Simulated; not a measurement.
# 5 BF3 + 5 H2 in a periodic box: molecular dynamics, part 3 of 3

The plan is to see how the packed molecules move, order and perhaps react. The start is relaxed first. Runs: 240 steps of 0.5 fs under a Langevin thermostat at 500 K; 270 steps of 0.5 fs under a Langevin thermostat at 500 K. The molecules were packed at random to 1.137 g/cm³.

DFT PBE+D3(BJ), plane waves, PAW, scalar-relativistic, no spin polarisation.

**11. Positions and forces**

Positions (Å) and forces (eV/Å):

```xyz
30
Lattice="7.990 0.000 0.000 0.000 7.990 0.000 0.000 0.000 7.990" Properties=species:S:1:pos:R:3:forces:R:3 pbc="T T T" time_fs=45.0 T=416 dE=0.0333
B     5.572    4.225    0.585   -0.993   -0.447   -0.803
F     4.665    5.186    0.504    0.043   -0.048    0.054
F     6.637    4.385    1.304    1.063    0.184    0.795
F     5.409    3.085   -0.090    0.045    0.342   -0.009
B     3.470    0.226   -0.275    0.182   -1.955    1.425
F     4.660   -0.002   -0.844   -0.813    0.766   -0.062
F     3.268    1.313    0.503   -0.265   -1.252   -1.266
F     2.656   -0.898   -0.243    0.824    2.525   -0.165
B     7.218    2.476    3.974   -0.494   -1.008   -0.206
F     7.799    2.571    5.138    0.945    0.233    0.477
F     7.772    1.885    2.920    0.134    0.438    0.231
F     5.943    2.805    3.947   -0.517    0.226   -0.436
B     4.838    5.385    5.178    0.606   -0.650   -1.595
F     5.979    5.511    5.826    0.352    0.168    0.055
F     3.726    5.240    5.831   -1.009    0.043    0.453
F     4.841    5.249    3.836    0.074    0.323    0.926
B     2.075    7.197    3.995    2.648    1.575    1.604
F     3.424    7.632    4.128   -2.740   -0.126   -0.089
F     1.074    7.782    4.640    0.611    0.083   -0.362
F     1.927    6.105    3.352   -0.592   -1.459   -1.183
H    -1.123    0.203   -1.197    0.025    0.095    0.037
H    -0.680   -0.192   -1.648    0.104   -0.013   -0.059
H     2.468    2.849    4.929    0.068   -0.035   -0.304
H     2.651    2.768    4.196   -0.041    0.020    0.331
H     6.175    7.072    2.598   -0.277    0.695    0.008
H     5.877    7.786    2.628    0.303   -0.651   -0.046
H     4.035    2.838    2.147    1.358   -2.556    0.091
H     3.714    3.438    2.137   -1.419    2.614    0.018
H     0.499    6.198    7.848   -0.126    0.018    0.623
H     0.479    6.290    8.608   -0.099   -0.148   -0.542
30
Lattice="7.990 0.000 0.000 0.000 7.990 0.000 0.000 0.000 7.990" Properties=species:S:1:pos:R:3:forces:R:3 pbc="T T T" time_fs=90.0 T=336 dE=0.4517
B     5.680    4.368    0.470   -0.832    0.524    0.078
F     4.742    5.306    0.305    0.740   -0.274    0.594
F     6.625    4.436    1.371    0.246    0.352    0.597
F     5.637    3.315   -0.294   -0.017   -0.934   -0.916
B     3.594    0.078   -0.344   -1.096   -1.348    1.634
F     4.845    0.008   -0.835   -1.516    0.094    0.181
F     3.075    1.165    0.234    0.751    0.038   -0.818
F     2.761   -1.019   -0.134    1.644    1.454   -1.072
B     7.174    2.500    4.117    1.959   -0.430   -0.984
F     7.939    2.450    5.210   -0.321    0.185   -0.727
F     7.678    2.260    2.878   -0.152    0.070    1.334
F     5.920    2.807    4.190   -1.304    0.194    0.442
B     4.961    5.381    5.116   -1.564   -0.553   -2.157
F     6.160    5.518    5.596    0.884    0.187    0.304
F     3.880    5.329    5.859   -0.091    0.072    0.452
F     4.723    5.228    3.784    0.846    0.286    1.026
B     2.002    7.062    4.040    2.242    2.938    0.632
F     3.238    7.698    4.051   -0.906   -0.994   -0.173
F     1.072    7.961    4.416   -0.321   -1.767   -0.501
F     2.014    5.800    3.737   -1.180   -0.303   -0.088
H    -0.171    0.771   -1.107   -0.868   -1.538   -0.472
H    -0.560    0.093   -1.352    0.856    1.436    0.608
H     2.716    2.263    4.430   -1.700   -0.383   -0.702
H     3.340    2.423    4.709    1.664    0.472    0.786
H     6.551    6.948    2.479   -0.209    1.068   -0.061
H     6.423    7.722    2.422    0.175   -1.019    0.090
H     4.386    2.350    2.217   -0.783    2.021   -0.622
H     4.082    3.108    1.997    0.693   -1.970    0.612
H     0.113    6.481    8.487    0.660   -1.260    0.516
H     0.414    5.790    8.772   -0.503    1.381   -0.592
30
Lattice="7.990 0.000 0.000 0.000 7.990 0.000 0.000 0.000 7.990" Properties=species:S:1:pos:R:3:forces:R:3 pbc="T T T" time_fs=135.0 T=351 dE=0.4211
B     5.776    4.260    0.391   -1.574    1.671    0.849
F     4.832    5.218    0.265    0.525   -0.441    0.061
F     6.514    4.428    1.479    0.617   -0.730   -0.574
F     5.779    3.307   -0.505    0.812   -0.441   -0.165
B     3.492   -0.021   -0.266   -1.579    0.245    0.542
F     4.644   -0.172   -0.805    1.826   -0.278   -0.838
F     3.122    1.240    0.019   -0.482   -1.043   -0.011
F     2.719   -1.101   -0.065    0.537    1.224   -0.178
B     7.172    2.580    4.161    0.532   -0.224   -1.526
F     7.933    2.459    5.245   -0.493    0.160   -0.599
F     7.728    2.500    2.902   -0.722   -0.013    2.065
F     5.843    2.770    4.248    1.051   -0.338    0.204
B     5.063    5.221    4.973   -2.428    0.335   -0.200
F     6.245    5.681    5.293    0.499   -0.172    0.289
F     4.045    5.183    5.900    1.438   -0.151   -1.596
F     4.754    4.978    3.686    0.185    0.259    0.994
B     2.064    7.063    4.147   -1.094   -0.037   -0.751
F     3.210    7.701    4.001    0.390   -0.488    0.193
F     0.961    7.750    4.312   -0.568    1.328    0.539
F     1.798    5.788    3.985    1.165   -0.899   -0.013
H    -0.216    1.295   -0.434   -1.201    0.407   -2.203
H     0.108    1.182    0.164    1.202   -0.421    2.236
H     3.339    2.807    5.156   -0.769   -1.641   -0.717
H     3.039    2.107    4.829    0.676    1.635    0.742
H     6.584    6.854    2.867   -0.033   -1.315    0.337
H     6.592    7.543    2.680   -0.004    1.379   -0.380
H     4.411    2.994    1.597    0.344    0.752    0.656
H     4.073    2.402    1.355   -0.354   -0.606   -0.221
H     0.452    6.502    8.814   -0.203   -0.050    0.146
H     1.144    6.291    9.005   -0.295   -0.104    0.118
```

On run 2: Against a set 500 K the second half averages 404 K with a spread of 54 K (in equilibrium 30 atoms would scatter by about 75 K, over a far longer run); 8 meV/atom has gone into potential energy, and a thermostat that acts over some 100 fs has not made it up in 135 fs. Over the second half H atoms stand 1.4 Å (root mean square) from where they began, and the farthest move is 2.4 Å.

**12. What came out**

This closing draws on all 3 parts.

```
                                    quantity                                    value
                     relaxation of the start                  8 moves, 1.492 eV lower
                               run 1: length                      240 steps of 0.5 fs
     run 1: temperature, first and last step                            483 and 473 K
             run 1: temperature, second half            mean 446 K, from 361 to 535 K
        run 1: potential energy, second half  +34 meV/atom from this run's first step
run 1: mean square displacement, second half               H 2.4, F 0.118, B 0.033 Å²
                               run 2: length                      270 steps of 0.5 fs
     run 2: temperature, first and last step                            483 and 351 K
             run 2: temperature, second half            mean 404 K, from 299 to 552 K
        run 2: potential energy, second half   +8 meV/atom from this run's first step
run 2: mean square displacement, second half               H 1.8, F 0.291, B 0.056 Å²
```

**Reading.** Mean temperatures of the second halves: 446 K, 404 K. In the last run: over the second half H atoms stand 1.4 Å (root mean square) from where they began, and the farthest move is 2.4 Å. 135 fs on 30 atoms is far too short and small for converged averages. The nuclei move classically, without zero-point motion, which matters most for hydrogen. Accuracy level and mesh were kept low to afford the steps.

Wall times with 30 atoms in the input: PBE-D3(BJ) relaxation, 34 s; PBE-D3(BJ) dynamics run (2 runs), 8.9 to 10 min each. They ran on one thread (processor not recorded). Launch command: `dft run input.yaml --threads 1 --pin off --max-ram 3072MiB --backend cpu --events-out ev --progress --plain --runs-dir out`. The times give a sense of scale, and aren't a controlled comparison. The program was a development build.
